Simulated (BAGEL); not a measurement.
# CHFGaN (SMILES N#[C][GaH][F]): a chain of runs

Aim: a single-point energy (HF/cc-pVDZ), then the energy (NEVPT2(2,2)/cc-pVDZ), then a single-point energy (CASPT2(2,2)/cc-pVDZ) of CHFGaN. 

The results are computed with BAGEL 1.2.2.

1 further run of the same task is left out (set aside as unsound or not needed).

## (1) The molecule

The species is CHFGaN (5 atoms), meant as a singlet with charge 0. As SMILES, `N#[C][GaH][F]`. The Ga3–H5 distance was set to 3.539 Å, away from the relaxed value. At this shape a bond of the SMILES string is far longer than usual.

Bond lengths: N1–C2 1.152 Å, C2–Ga3 1.931 Å, Ga3–F4 1.741 Å. Angles: N1–C2–Ga3 177.5°, C2–Ga3–F4 112.3°.

## (2) The energy at HF/cc-pVDZ (density fitting with svp-jkfit) (run 1)

calc.json reads:

```json
{ "bagel": [

{
  "title": "molecule",
  "basis": "cc-pvdz.json",
  "df_basis": "svp-jkfit",
  "geometry": [
    { "atom": "N", "xyz": [     1.21592160,    -6.72739477,     2.83482918 ] },
    { "atom": "C", "xyz": [     0.13310853,    -5.22978681,     1.68266316 ] },
    { "atom": "Ga", "xyz": [    -1.56896779,    -2.61497278,    -0.21046447 ] },
    { "atom": "F", "xyz": [    -4.33741656,    -3.69684098,    -1.62227886 ] },
    { "atom": "H", "xyz": [     0.33863892,     3.74675999,    -0.99324005 ] }
  ]
},

{
  "title": "hf"
},

{
  "title": "print",
  "file": "orbitals.molden",
  "orbitals": "true"
}

]}
```

The basis set cc-pVDZ is read from a file made from the Basis Set Exchange's data (not shown).

On the command line:

```bash
BAGEL_NUM_THREADS=1 BAGEL calc.json > calc.out
```

The program printed:

```text
* using 1 threads per process

  ===============================================================
  ===============================================================

  *** Geometry ***

  { "atom" : "N", "xyz" : [      1.215922,     -6.727395,      2.834829 ] },
  { "atom" : "C", "xyz" : [      0.133109,     -5.229787,      1.682663 ] },
  { "atom" : "Ga", "xyz" : [     -1.568968,     -2.614973,     -0.210464 ] },
  { "atom" : "F", "xyz" : [     -4.337417,     -3.696841,     -1.622279 ] },
  { "atom" : "H", "xyz" : [      0.338639,      3.746760,     -0.993240 ] },

  Number of auxiliary basis functions:      513

  Since a DF basis is specified, we compute 2- and 3-index integrals:
    o Being stored without compression. Storage requirement is 0.022 GB

  Number of basis functions:       74
  Number of electrons      :       54

    * METHOD: MOLECULE                             0.22

  *** RHF ***

  === Nuclear Repulsion ===
   216.7144158368

      * DIIS with orbital gradients will be used.

  === RHF iteration (cc-pvdz.json) ===
      0      -2115.11441844          0.02093223           0.06
      1      -2115.21532764          0.01959785           0.06
      2      -2115.39283615          0.00212850           0.06
      3      -2115.39636750          0.00109497           0.06
      4      -2115.39730203          0.00026138           0.06
      5      -2115.39735050          0.00008579           0.06
      6      -2115.39735893          0.00003838           0.06
      7      -2115.39736066          0.00001948           0.06
      8      -2115.39736111          0.00001057           0.06
      9      -2115.39736125          0.00000488           0.06
     10      -2115.39736129          0.00000239           0.06
     11      -2115.39736129          0.00000080           0.06
     12      -2115.39736129          0.00000030           0.06
     13      -2115.39736129          0.00000011           0.06
     14      -2115.39736129          0.00000005           0.06
     15      -2115.39736129          0.00000002           0.06
     16      -2115.39736129          0.00000001           0.06
    * SCF iteration converged.

    * Permanent dipole moment:
           (    0.018797,    -0.447989,     0.151754) a.u.

    * METHOD: HF                                   1.17

    * METHOD: PRINT                                0.01

  ===============================================================
```

It took 1.6 s on 1 thread of Arm Neoverse V2, shared host; peak memory 0.14 GiB.

## (3) A single-point energy at NEVPT2(2,2)/cc-pVDZ (density fitting with svp-jkfit) (run 2)

nevpt2.json reads:

```json
{ "bagel" : [

{
  "title" : "molecule",
  "basis" : "cc-pvdz.json",
  "df_basis" : "svp-jkfit",
  "geometry" : [
    { "atom" : "N", "xyz" : [     1.21592160,    -6.72739477,     2.83482918 ] },
    { "atom" : "C", "xyz" : [     0.13310853,    -5.22978681,     1.68266316 ] },
    { "atom" : "Ga", "xyz" : [    -1.56896779,    -2.61497278,    -0.21046447 ] },
    { "atom" : "F", "xyz" : [    -4.33741656,    -3.69684098,    -1.62227886 ] },
    { "atom" : "H", "xyz" : [     0.33863892,     3.74675999,    -0.99324005 ] }
  ]
},

{
  "title" : "hf"
},

{
  "title" : "casscf",
  "nstate" : 1,
  "nact" : 2,
  "nclosed" : 26,
  "active" : [27, 28],
  "maxiter" : 200,
  "natocc" : true
},

{
  "title" : "nevpt2",
  "nstate" : 1,
  "nact" : 2,
  "nclosed" : 26,
  "active" : [27, 28],
  "maxiter" : 200,
  "natocc" : true,
  "ncore" : 12
},

{
  "title" : "print",
  "file" : "orbitals.molden",
  "orbitals" : true
}

]}
```

The basis set cc-pVDZ is read from a file made from the Basis Set Exchange's data (not shown).

On the command line:

```bash
BAGEL_NUM_THREADS=1 BAGEL nevpt2.json > nevpt2.out
```

The program printed:

```text
* using 1 threads per process

  ===============================================================
  ===============================================================

  *** Geometry ***

  { "atom" : "N", "xyz" : [      1.215922,     -6.727395,      2.834829 ] },
  { "atom" : "C", "xyz" : [      0.133109,     -5.229787,      1.682663 ] },
  { "atom" : "Ga", "xyz" : [     -1.568968,     -2.614973,     -0.210464 ] },
  { "atom" : "F", "xyz" : [     -4.337417,     -3.696841,     -1.622279 ] },
  { "atom" : "H", "xyz" : [      0.338639,      3.746760,     -0.993240 ] },

  Number of auxiliary basis functions:      513

  Since a DF basis is specified, we compute 2- and 3-index integrals:
    o Being stored without compression. Storage requirement is 0.022 GB

[... 18 lines left out ...]
    * SCF iteration converged.
[... 1 line left out ...]
    * Permanent dipole moment:
[... 27 lines left out ...]
    * Second-order optimization converged. *
[... 1 line left out ...]
     guess   0:   closed 1.                   open ..

  === FCI iteration ===

      0  0     -2115.38333694     8.31e-02      0.00
      1  0     -2115.50092578     4.51e-03      0.00
      2  0 *   -2115.50116569     8.41e-16      0.00

     * ci vector, state   0, <S^2> = 0.0000
       2.     0.8155583690
       .2    -0.5786748195

    * METHOD: CASSCF                               2.85

    * freezing 12 orbitals

  === DF-NEVPT2 calculation ===

    * 3-index integral transformation done
    * assembly done

      NEVPT2 correlation energy:   -0.5211369927      0.11

          (+0)     -0.4929969802
          (+0)'    -0.0023343362
          (+1)     -0.0111803444
          (+1)'    -0.0000000000
          (+2)     -0.0000406798
          (-1)     -0.0143042338
          (-1)'     0.0000000000
          (-2)     -0.0002804183

      NEVPT2 total energy:       -2116.0223026838

    * METHOD: NEVPT2                               0.22

    * METHOD: PRINT                                0.01

  ===============================================================
```

Run time: 4.8 s. Hardware: 1 thread of Arm Neoverse V2, shared host; peak memory 0.14 GiB.

## (4) A single-point energy at CASPT2(2,2)/cc-pVDZ (density fitting with svp-jkfit) (run 3)

caspt2.json reads:

```json
{ "bagel" : [

{
  "title" : "molecule",
  "basis" : "cc-pvdz.json",
  "df_basis" : "svp-jkfit",
  "geometry" : [
    { "atom" : "N", "xyz" : [  1.21592160, -6.72739477,  2.83482918 ] },
    { "atom" : "C", "xyz" : [  0.13310853, -5.22978681,  1.68266316 ] },
    { "atom" : "Ga", "xyz" : [ -1.56896779, -2.61497278, -0.21046447 ] },
    { "atom" : "F", "xyz" : [ -4.33741656, -3.69684098, -1.62227886 ] },
    { "atom" : "H", "xyz" : [  0.33863892,  3.74675999, -0.99324005 ] }
  ]
},
{ "title" : "hf", "charge" : 0 },
{ "title" : "casscf", "nstate" : 1, "nact" : 2, "nclosed" : 26, "charge" : 0, "active" : [27, 28], "maxiter" : 200, "natocc" : true },
{ "title" : "print", "file" : "orbitals.molden", "orbitals" : true },
{ "title" : "smith", "method" : "caspt2", "ms" : true, "xms" : true, "sssr" : true, "shift" : 0.2, "shift_imag" : true, "ncore" : 12 }

]}
```

The basis set cc-pVDZ is read from a file made from the Basis Set Exchange's data (not shown).

On the command line:

```bash
BAGEL_NUM_THREADS=1 BAGEL caspt2.json > caspt2.out
```

The program printed:

```text
* using 1 threads per process

  ===============================================================
  ===============================================================

  *** Geometry ***

  { "atom" : "N", "xyz" : [      1.215922,     -6.727395,      2.834829 ] },
  { "atom" : "C", "xyz" : [      0.133109,     -5.229787,      1.682663 ] },
  { "atom" : "Ga", "xyz" : [     -1.568968,     -2.614973,     -0.210464 ] },
  { "atom" : "F", "xyz" : [     -4.337417,     -3.696841,     -1.622279 ] },
  { "atom" : "H", "xyz" : [      0.338639,      3.746760,     -0.993240 ] },

  Number of auxiliary basis functions:      513

  Since a DF basis is specified, we compute 2- and 3-index integrals:
    o Being stored without compression. Storage requirement is 0.022 GB

[... 18 lines left out ...]
    * SCF iteration converged.
[... 1 line left out ...]
    * Permanent dipole moment:
[... 27 lines left out ...]
    * Second-order optimization converged. *
[... 9 lines left out ...]
     * ci vector, state   0, <S^2> = 0.0000
[... 16 lines left out ...]
    * Zeroth order energy : state  0       -0.4378825855
[... 4 lines left out ...]
       #      aibj      arbs      arbi      airj      risj      airs      arst      rist         Etot      error   time
[... 2 lines left out ...]
       0  -0.49063  -0.00038  -0.01546  -0.01235  -0.00007  -0.00233  -0.00000  -0.00000   -0.5212221  0.0002546   0.06
       1  -0.49064  -0.00038  -0.01547  -0.01236  -0.00007  -0.00234   0.00000   0.00000   -0.5212656  0.0000253   0.05
       2  -0.49064  -0.00038  -0.01547  -0.01236  -0.00007  -0.00234  -0.00000  -0.00000   -0.5212660  0.0000026   0.05
       3  -0.49064  -0.00038  -0.01547  -0.01236  -0.00007  -0.00234  -0.00000  -0.00000   -0.5212660  0.0000003   0.06

      ------------------------------------------------------------------------------------------------------------------

    * CASPT2 energy : state  0    -2116.0254717522
        w/o shift correction      -2116.0224317216
        reference weight              0.8531186154

    * METHOD: SMITH                                0.40

  ===============================================================
```

Run time: 5.1 s. Hardware: 1 thread of Arm Neoverse V2, shared host; peak memory 0.15 GiB.

## (5) What came out

```
                                quantity           value
         run 1, HF/cc-pVDZ: total energy  -2115.39736 Eh
        run 1, HF/cc-pVDZ: dipole moment          1.20 D
          run 1, HF/cc-pVDZ: HOMO energy        -8.87 eV
          run 1, HF/cc-pVDZ: LUMO energy        -2.62 eV
        run 1, HF/cc-pVDZ: HOMO–LUMO gap         6.25 eV
run 2, NEVPT2(2,2)/cc-pVDZ: total energy  -2116.02230 Eh
run 3, CASPT2(2,2)/cc-pVDZ: total energy  -2116.02547 Eh
```
